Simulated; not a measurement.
# CuB3: a trial structure relaxed, part 2 of 2

Aim: relax CuB3 from this start, TiAl3 (D0_22) type (I4/mmm, No. 139), and see where it ends.

DFT PBE, scalar-relativistic, plane waves, PAW. The steps go on from the part before.

**4. The relaxation**

input.yaml reads:

```yaml
crystal:
  lattice:
    - [-1.5518997619, 1.5518997619, 3.1948266708]
    - [1.5518997619, -1.5518997619, 3.1948266708]
    - [1.5518997619, 1.5518997619, -3.1948266708]
  atoms:
    - { symbol: Cu, position: [0.0, 0.0, 0.0] }
    - { symbol: B, position: [0.5, 0.5, 0.0] }
    - { symbol: B, position: [0.25, 0.75, 0.5] }
    - { symbol: B, position: [0.75, 0.25, 0.5] }
basis:
  ecutwfc: 420
kpoints:
  mp_grid: { grid: [20, 20, 20] }
hamiltonian:
  xc: pbe
scf:
  occupations: { method: gaussian, width: 0.1 }
output:
  forces: true
  stress: true
  eigenvalues: true
relax:
  adjacent_minimum: "off"
  f_tol: 0.01
  max_steps: 80
  cell: { stress_tol: 0.05 }
```

On the command line:

```sh
$ dft run input.yaml --threads 1 --pin off --max-ram 2560MiB --backend cpu --events-out ev --progress --plain --runs-dir out
```

Standard output:

```text
Warning: RAYON_NUM_THREADS=1 ignored (pool sized by the plan → 1); use --threads N
Engine: dft, x86_64-unknown-linux-gnu
Pseudopotentials: kind: paw
Pseudopotential: Cu, paw, valence charge 19, recommended cutoff 420 eV (normal), Cu.paw
Pseudopotential: B, paw, valence charge 3, recommended cutoff 420 eV (normal), B.paw
Functional definition: PBE
  parameter kappa = 0.804
  parameter beta = 0.06672455060314922
  exchange = pbe_x(kappa = kappa, mu = beta*pi^2/3)
  correlation = pbe_c(beta = beta)
Crystal: 4 atoms, lattice volume = 30.778 Å³
Basis set: ecut = 420 eV, 591 PW (Γ), exchange–correlation on 54×54×54 points (8 copies of the dense FFT grid, shifted against one another)
Bands: 18, of which v1, the nominal top of the filled ones, is band 14 counted from 1 (13 counted from 0)
Symmetry: 16 space group operations
Space group: I4/mmm (ITA 139), of the structure as read, at distance tolerance 3.1e-5 Å
k-points: 641 of 8000
Non-local potential: Cu, projectors of the file, l = 0: 3, l = 1: 2, l = 2: 3, l = 3: 1
Non-local potential: B, projectors of the file, l = 0: 2, l = 1: 2, l = 2: 1
PAW form: soft (Blöchl's): semilocal exchange-correlation on the pseudo side does not see the compensation charge
PAW one-centre angular grid: Cu, 590 points (default); XC on 64 Gauss nodes
PAW one-centre angular grid: B, 110 points (default); XC on 64 Gauss nodes
Initial density: superposition of atomic densities (neutral atoms: chi_scale 0, normalization atom), corrected by the library's trained network
Initial wavefunctions: pseudopotential atomic-orbital guess
Functional: x = pbe(κ = 0.804, μ = 0.2195149727645171), c = pbe(β = 0.06672455060314922)
SCF iter   1: F=—  HF=-7087.877807 eV  |F-HF|=—  |Δ(HF+E_count)|=         —  Δρ=1.20e-2  dr2=2.59e-2  ethr=1.77e-3  ⟨swp⟩=4.1  Hψ=47007  notcnv=0
preconditioner: auto → Kerker (q_TF=auto, 2.686 Å⁻¹)  [metal: Δε(μ)=0.005 eV  Ē_g=9.269 eV  σ=0.100 eV  W_gap=0.03  n_scr=10 (ndim 8)  ℏωp=29.9 eV  f_vac=0.000  D(μ)=1.06/eV (n_scr^D=10)]
SCF iter   2: F=—  HF=-7087.874215 eV  |F-HF|=—  |Δ(HF+E_count)|=   3.59e-3  Δρ=2.05e-3  dr2=6.31e-4  ethr=9.26e-5  ⟨swp⟩=2.1  Hψ=21987  notcnv=0  defer=20
SCF iter   3: F=—  HF=-7087.873863 eV  |F-HF|=—  |Δ(HF+E_count)|=   3.52e-4  Δρ=1.82e-3  dr2=6.69e-4  ethr=2.25e-6  ⟨swp⟩=2.5  Hψ=19036  notcnv=0  defer=20
SCF iter   4: F=—  HF=-7087.873718 eV  |F-HF|=—  |Δ(HF+E_count)|=   1.45e-4  Δρ=2.43e-4  dr2=8.50e-6  ethr=2.25e-6  ⟨swp⟩=2.1  Hψ=14875  notcnv=0  defer=20
SCF iter   5: F=—  HF=-7087.873722 eV  |F-HF|=—  |Δ(HF+E_count)|=   3.70e-6  Δρ=8.72e-5  dr2=1.87e-6  ethr=3.03e-8  ⟨swp⟩=2.0  Hψ=20314  notcnv=0  defer=20
SCF iter   6: F=—  HF=-7087.873721 eV  |F-HF|=—  |Δ(HF+E_count)|=   1.98e-7  Δρ=1.70e-5  dr2=9.38e-8  ethr=3.57e-10  ⟨swp⟩=3.3  Hψ=44431  notcnv=0
SCF iter   7: F=-7087.873721 eV  HF=-7087.873721 eV  |F-HF|=7.39e-10  |Δ(HF+E_count)|=   2.45e-8  Δρ=2.30e-6  dr2=1.66e-9  ethr=3.35e-10  ⟨swp⟩=3.9  Hψ=33927  notcnv=0
SCF 1 converged in 7 iterations: F = -7087.873721 eV  dr2 = 1.66e-9
relax step   1: F+E_penalty+E_count = -7087.87372142 eV  Δ(F+E_penalty+E_count) = +0.000e0 eV  max|allowed force component| = 3.123e-17 eV/Å  Δτ_max = 0.0000 Å  P = -0.317 GPa  Ω = 30.778 Å³  (7 SCF iters, dr2 threshold 1.00e-7 eV, accepted)
Crystal: 4 atoms, lattice volume = 30.751 Å³
Basis set: ecut = 420 eV, 607 PW (Γ), exchange–correlation on 54×54×54 points (8 copies of the dense FFT grid, shifted against one another)
Initial density: handed on by an earlier stage of this run
Initial wavefunctions: those handed on with the density
iter 1 solved again at ethr=1.36e-7 eV; its pass at ethr=3.10e-3 eV (dr2=3.81e-5 eV) is discarded
SCF iter   1: F=—  HF=-7087.874853 eV  |F-HF|=—  |Δ(HF+E_count)|=         —  Δρ=4.40e-4  dr2=3.48e-5  ethr=1.36e-7  ⟨swp⟩=2.0  Hψ=63637  notcnv=0
preconditioner: auto → Kerker (q_TF=auto, 2.686 Å⁻¹)  [metal: Δε(μ)=0.004 eV  Ē_g=9.233 eV  σ=0.100 eV  W_gap=0.02  n_scr=10 (ndim 8)  ℏωp=29.9 eV  f_vac=0.000  D(μ)=1.08/eV (n_scr^D=10)]
SCF iter   2: F=—  HF=-7087.874848 eV  |F-HF|=—  |Δ(HF+E_count)|=   5.31e-6  Δρ=1.90e-4  dr2=5.80e-6  ethr=1.24e-7  ⟨swp⟩=2.2  Hψ=15176  notcnv=0
SCF iter   3: F=—  HF=-7087.874847 eV  |F-HF|=—  |Δ(HF+E_count)|=   8.55e-7  Δρ=1.12e-4  dr2=2.70e-6  ethr=2.07e-8  ⟨swp⟩=2.2  Hψ=17434  notcnv=0
iter 4 did not close the SCF: its close was put off for the readings that it lacked (scf_convergence_deferred on its scf_iter line)
SCF iter   4: F=-7087.874847 eV  HF=-7087.874847 eV  |F-HF|=1.38e-9  |Δ(HF+E_count)|=   4.94e-7  Δρ=2.04e-5  dr2=7.12e-8  ethr=9.63e-9  ⟨swp⟩=2.3  Hψ=16176  notcnv=0
iter 5 did not close the SCF: its close was put off for the readings that it lacked (scf_convergence_deferred on its scf_iter line)
SCF iter   5: F=-7087.874847 eV  HF=-7087.874847 eV  |F-HF|=1.03e-8  |Δ(HF+E_count)|=   4.84e-9  Δρ=5.89e-6  dr2=8.41e-9  ethr=2.54e-10  ⟨swp⟩=2.6  Hψ=19564  notcnv=0
SCF iter   6: F=-7087.874847 eV  HF=-7087.874847 eV  |F-HF|=3.09e-11  |Δ(HF+E_count)|=   1.21e-9  Δρ=6.93e-7  dr2=8.45e-11  ethr=3.00e-11  ⟨swp⟩=1.7  Hψ=31376  notcnv=0
SCF 2 converged in 6 iterations: F = -7087.874847 eV  dr2 = 8.45e-11
relax step   2: F+E_penalty+E_count = -7087.87484669 eV  Δ(F+E_penalty+E_count) = -1.125e-3 eV  max|allowed force component| = 3.123e-17 eV/Å  Δτ_max = 0.0000 Å  P = -0.154 GPa  Ω = 30.751 Å³  energy of the carried Pulay correction = +4.407e-5 eV  (6 SCF iters, dr2 threshold 4.00e-7 eV, accepted)
Crystal: 4 atoms, lattice volume = 30.728 Å³
iter 1 solved again at ethr=1.10e-7 eV; its pass at ethr=3.10e-3 eV (dr2=3.08e-5 eV) is discarded
SCF iter   1: F=—  HF=-7087.875049 eV  |F-HF|=—  |Δ(HF+E_count)|=         —  Δρ=3.64e-4  dr2=2.97e-5  ethr=1.10e-7  ⟨swp⟩=2.0  Hψ=63311  notcnv=0
preconditioner: auto → Kerker (q_TF=auto, 2.686 Å⁻¹)  [metal: Δε(μ)=0.004 eV  Ē_g=9.240 eV  σ=0.100 eV  W_gap=0.02  n_scr=10 (ndim 8)  ℏωp=30.0 eV  f_vac=0.000  D(μ)=1.08/eV (n_scr^D=10)]
SCF iter   2: F=—  HF=-7087.875045 eV  |F-HF|=—  |Δ(HF+E_count)|=   4.56e-6  Δρ=1.14e-4  dr2=3.09e-6  ethr=1.06e-7  ⟨swp⟩=2.4  Hψ=15467  notcnv=0
SCF iter   3: F=—  HF=-7087.875044 eV  |F-HF|=—  |Δ(HF+E_count)|=   8.76e-7  Δρ=7.70e-5  dr2=1.66e-6  ethr=1.10e-8  ⟨swp⟩=2.3  Hψ=18240  notcnv=0
iter 4 did not close the SCF: its close was put off for the readings that it lacked (scf_convergence_deferred on its scf_iter line)
SCF iter   4: F=-7087.875044 eV  HF=-7087.875044 eV  |F-HF|=2.64e-9  |Δ(HF+E_count)|=   2.23e-7  Δρ=1.59e-5  dr2=4.57e-8  ethr=5.92e-9  ⟨swp⟩=2.4  Hψ=15880  notcnv=0
iter 5 did not close the SCF: its close was put off for the readings that it lacked (scf_convergence_deferred on its scf_iter line)
SCF iter   5: F=-7087.875044 eV  HF=-7087.875044 eV  |F-HF|=1.44e-9  |Δ(HF+E_count)|=   1.23e-8  Δρ=2.98e-6  dr2=2.06e-9  ethr=1.63e-10  ⟨swp⟩=2.1  Hψ=16747  notcnv=0
SCF iter   6: F=-7087.875044 eV  HF=-7087.875044 eV  |F-HF|=3.82e-11  |Δ(HF+E_count)|=   2.77e-9  Δρ=6.61e-7  dr2=9.40e-11  ethr=7.36e-12  ⟨swp⟩=1.0  Hψ=31655  notcnv=0
SCF 3 converged in 6 iterations: F = -7087.875044 eV  dr2 = 9.40e-11
relax step   3: F+E_penalty+E_count = -7087.87504363 eV  Δ(F+E_penalty+E_count) = -1.969e-4 eV  max|allowed force component| = 1.388e-17 eV/Å  Δτ_max = 0.0000 Å  P = +0.005 GPa  Ω = 30.728 Å³  energy of the carried Pulay correction = +8.587e-5 eV  (6 SCF iters, dr2 threshold 4.00e-7 eV, accepted)
Initial wavefunctions: pseudopotential atomic-orbital guess (no wavefunctions were taken with the density)
iter 1 solved again at ethr=6.00e-9 eV; its pass at ethr=3.10e-3 eV (dr2=1.68e-6 eV) is discarded
SCF iter   1: F=—  HF=-7087.874948 eV  |F-HF|=—  |Δ(HF+E_count)|=         —  Δρ=1.50e-4  dr2=1.52e-7  ethr=6.00e-9  ⟨swp⟩=3.1  Hψ=81363  notcnv=0
preconditioner: auto → Kerker (q_TF=auto, 2.686 Å⁻¹)  [metal: Δε(μ)=0.004 eV  Ē_g=9.241 eV  σ=0.100 eV  W_gap=0.02  n_scr=10 (ndim 8)  ℏωp=30.0 eV  f_vac=0.000  D(μ)=1.08/eV (n_scr^D=10)]
SCF iter   2: F=—  HF=-7087.874955 eV  |F-HF|=—  |Δ(HF+E_count)|=   7.04e-6  Δρ=7.66e-5  dr2=4.29e-8  ethr=5.43e-10  ⟨swp⟩=1.0  Hψ=11539  notcnv=0
SCF iter   3: F=—  HF=-7087.874958 eV  |F-HF|=—  |Δ(HF+E_count)|=   2.63e-6  Δρ=5.01e-6  dr2=3.15e-9  ethr=1.53e-10  ⟨swp⟩=1.3  Hψ=12548  notcnv=0
SCF iter   4: F=—  HF=-7087.874958 eV  |F-HF|=—  |Δ(HF+E_count)|=  7.14e-10  Δρ=7.04e-7  dr2=6.62e-11  ethr=1.13e-11  ⟨swp⟩=2.4  Hψ=18190  notcnv=0
iter 5 did not close the SCF: its close was put off for the readings that it lacked (scf_convergence_deferred on its scf_iter line)
SCF iter   5: F=-7087.874958 eV  HF=-7087.874958 eV  |F-HF|=4.55e-12  |Δ(HF+E_count)|=  1.19e-10  Δρ=1.77e-7  dr2=3.11e-12  ethr=1.00e-12  ⟨swp⟩=1.1  Hψ=11709  notcnv=0
SCF iter   6: F=-7087.874958 eV  HF=-7087.874958 eV  |F-HF|=1.82e-12  |Δ(HF+E_count)|=  5.46e-12  Δρ=7.46e-8  dr2=8.68e-13  ethr=1.00e-12  ⟨swp⟩=2.0  Hψ=34611  notcnv=0
SCF 4 converged in 6 iterations: F = -7087.874958 eV  dr2 = 8.68e-13
relax step   4: F+E_penalty+E_count = -7087.87495800 eV  Δ(F+E_penalty+E_count) = +8.562e-5 eV  max|allowed force component| = 2.082e-17 eV/Å  Δτ_max = 0.0000 Å  P = +0.003 GPa  Ω = 30.728 Å³  stress off target by 4.77e-3 GPa  SCF on the basis re-selected at this cell (its energy is not comparable with the rows above)  (6 SCF iters)
basis re-selected at this cell: Δ(F+E_penalty+E_count) = +8.562e-5 eV, ΔP = -0.001 GPa vs the last step (what re-selecting the basis moved, of the pressure what is left beyond the Pulay correction that the steps carried, after the strain that the cell walked since its last selection, with what the two solves' SCF thresholds leave and, on support functions, any second-order correction that the steps lacked; it is no measure of the basis error at this ecutwfc). This SCF's stress stands 4.77e-3 GPa from its target on what of the cell is left free (relax.cell.stress_tol is 5.00e-2 GPa) and its largest allowed force component is 2.08e-17 eV/Å (relax.f_tol is 1.00e-2 eV/Å): within both
SCF converged after 6 iterations
Free energy (F): -7087.874958 eV
Harris-Foulkes:  -7087.874958 eV  (|F-HF|=1.82e-12)
Internal energy: -7087.869554 eV  (E = F + TS)
E sigma→0 (E₀):  -7087.872256 eV
Entropy (-TS):   -0.005404 eV (-1.351 meV/atom)
Fermi energy:    15.194486 eV
--- Per-component energies (eV) ---
  E_band       = -355.413561
  E_kinetic    = 434.201734
  E_local      = -5047.004312  (includes V_loc(G=0)·N_el)
  E_nonlocal   = 421.588986
  E_hartree    = 2257.099903
  E_xc         = -184.982992
  E_vxc        = -229.059231  (∫ρ·V_xc dr)
  E_paw        = -1892.743956  (= ΣΔE_a)
  E_vpaw       = -449.340760  (= ΣTr[D̂ρ^β])
  E_aug_tail   = 0.000296  (compensation charges beyond the density's cutoff)
  E_ewald      = -3076.029211
  E_smearing   = -0.005404  (= −TS)
  E_closure    = -0.000000  (closes the sum)
  Σ components = -7087.874958   (vs F -7087.874958, Δ=0.00e0)
--- Forces (eV/Å), atoms counted from 1 ---
  atom   1  Cu     0.00000000     0.00000000     0.00000000
  atom   2  B     -0.00000000     0.00000000    -0.00000000
  atom   3  B      0.00000000    -0.00000000     0.00000000
  atom   4  B      0.00000000     0.00000000     0.00000000
  max |Σ_I F_I| component: 2.78e-17 eV/Å
--- Stress (GPa, compression-positive) ---
        0.004770      -0.000000      -0.000000
       -0.000000       0.004770      -0.000000
        0.000000       0.000000       0.000183
  P = ⅓ Tr σ = 0.0032 GPa (0.032 kbar)
--- Band table (eV; the first three rows and the last of 641) ---
  k-point 0: bands = ["-99.3890", "-56.7596", "-56.7596", "-56.7590", "-0.7087", "9.0091", "9.1512", "9.1609", "9.1609", "9.9318", "10.4960", "14.7731", "14.7731", "14.9757", "14.9757", "16.4113", "16.8154", "18.2841"]
  k-point 1: bands = ["-99.3890", "-56.7597", "-56.7597", "-56.7590", "-0.6413", "8.9761", "8.9859", "9.1024", "9.1752", "10.1847", "10.4181", "14.5573", "14.5775", "14.6796", "14.8083", "16.4863", "17.1337", "18.5387"]
  k-point 2: bands = ["-99.3890", "-56.7601", "-56.7601", "-56.7590", "-0.4397", "8.6735", "8.9205", "8.9376", "9.2444", "10.1918", "10.6871", "13.7688", "14.0489", "14.4779", "14.5003", "16.6405", "17.8821", "19.1583"]
  k-point 640: bands = ["-99.3890", "-56.7597", "-56.7597", "-56.7596", "2.2017", "2.6575", "8.8447", "10.3274", "10.3934", "10.3934", "10.4187", "10.4187", "10.5390", "16.7497", "17.9795", "19.5562", "20.2325", "20.2325"]
--- Relaxed structure (3 steps of the walk, 3 accepted, 1 SCFs on fresh bases) ---
  F+E_penalty+E_count = -7087.87495800 eV   max|allowed force component| = 2.082e-17 eV/Å   (the final SCF, on the basis selected at the relaxed cell)
  cell:  # Å, volume = 30.7275 Å³
    - [-1.5550461551970807, 1.5550461551970807, 3.1767353143613977]
    - [1.5550461551970807, -1.5550461551970807, 3.1767353143613977]
    - [1.5550461551970807, 1.5550461551970807, -3.1767353143613977]
  atoms:
    - { symbol: Cu, position: [-4.847712481154057e-37, -2.036039242084704e-35, -2.0845163668962445e-35] }
    - { symbol: B, position: [0.5, 0.5, -9.413032648826197e-36] }
    - { symbol: B, position: [0.24999999999999997, 0.75, 0.49999999999999994] }
    - { symbol: B, position: [0.75, 0.24999999999999997, 0.49999999999999994] }
```

Run time: 42 s. Hardware: 1 thread of Intel Xeon 6975P-C (Granite Rapids), shared host; peak memory 0.64 GiB.

Relaxation path:

```
step  E - E(step 1) (eV/cell)  largest force component (eV/Å)  pressure (GPa)  volume (Å³)
   1                   0.0000                          0.0000           -0.32        30.78
   2                  -0.0011                          0.0000           -0.15        30.75
   3                  -0.0013                          0.0000            0.00        30.73
   4                  -0.0012                          0.0000            0.00        30.73
```

Step 1 is the start. Step 4 repeats the geometry before it on a plane-wave basis chosen anew for that cell, so its energy need not be comparable with the rows above.

Lengths and angles in the start's conventional setting:

|  | before | after | change |
| --- | --- | --- | --- |
| a (Å) | 3.104 | 3.110 | +0.2 % |
| b (Å) | 3.104 | 3.110 | +0.2 % |
| c (Å) | 6.390 | 6.353 | -0.6 % |
| volume (Å³/atom) | 7.69 | 7.68 | -0.2 % |
| shortest distance (Å) | 2.195 | 2.199 | +0.2 % |
| space group (0.01 Å) | I4/mmm | I4/mmm | same |

The run keeps the 16 symmetry operations of the start, so it could not have lowered the symmetry.

**5. A further run, with the input changed**

input.yaml reads:

```yaml
crystal:
  lattice:
    - [-1.5550461552, 1.5550461552, 3.1767353144]
    - [1.5550461552, -1.5550461552, 3.1767353144]
    - [1.5550461552, 1.5550461552, -3.1767353144]
  atoms:
    - { symbol: Cu, position: [0.0, 0.0, 0.0] }
    - { symbol: B, position: [0.5, 0.5, 0.0] }
    - { symbol: B, position: [0.25, 0.75, 0.5] }
    - { symbol: B, position: [0.75, 0.25, 0.5] }
basis:
  ecutwfc: 420
kpoints:
  mp_grid: { grid: [20, 20, 20] }
hamiltonian:
  xc: pbe
scf:
  occupations: { method: gaussian, width: 0.1 }
  convergence: { dr2_threshold: 0.0 }
  max_iter: 100
output:
  forces: true
  eigenvalues: true
  stress: true
```

On the command line:

```sh
$ dft run input.yaml --threads 1 --pin off --max-ram 2560MiB --backend cpu --events-out ev --progress --plain --runs-dir out
```

Standard output:

```text
Error: invalid value for `scf.convergence.dr2_threshold`: must be finite and > 0; got 0 eV
```

Wall time 0.02 s (1 thread of Intel Xeon 6975P-C (Granite Rapids), shared host); peak memory 0.037 GiB.

**6. Why it ended so**

The program refused the input before any cycle. Its message: «invalid value for `scf.convergence.dr2_threshold`: must be finite and > 0; got 0 eV»

In the input, scf.convergence.dr2_threshold is 0.0. The number typed is not permitted for that setting.

The cure: delete scf.convergence.dr2_threshold (the default then holds).

**7. Results**

This closing draws on all 2 parts. Changes of volume or cell count from the first structure of part 1.

Formation energies count from the elements, computed with the same settings in runs not shown here.

| quantity | value |
| --- | --- |
| cell (conventional) | a = 3.110 Å, b = 3.110 Å, c = 6.353 Å, α = 90.00°, β = 90.00°, γ = 90.00° |
| space group | I4/mmm (No. 139) |
| volume | 7.68 Å³/atom |
| gap on the mesh | none (metal) |
| formation energy from the elements | +1.261 eV/atom |

What this shows: The space group stayed I4/mmm, and from the first guess the volume went from 8.08 to 7.68 Å³/atom. The formation energy of +1.26 eV/atom is positive, so the elements lie lower than this structure; another structure of the compound can lie lower.
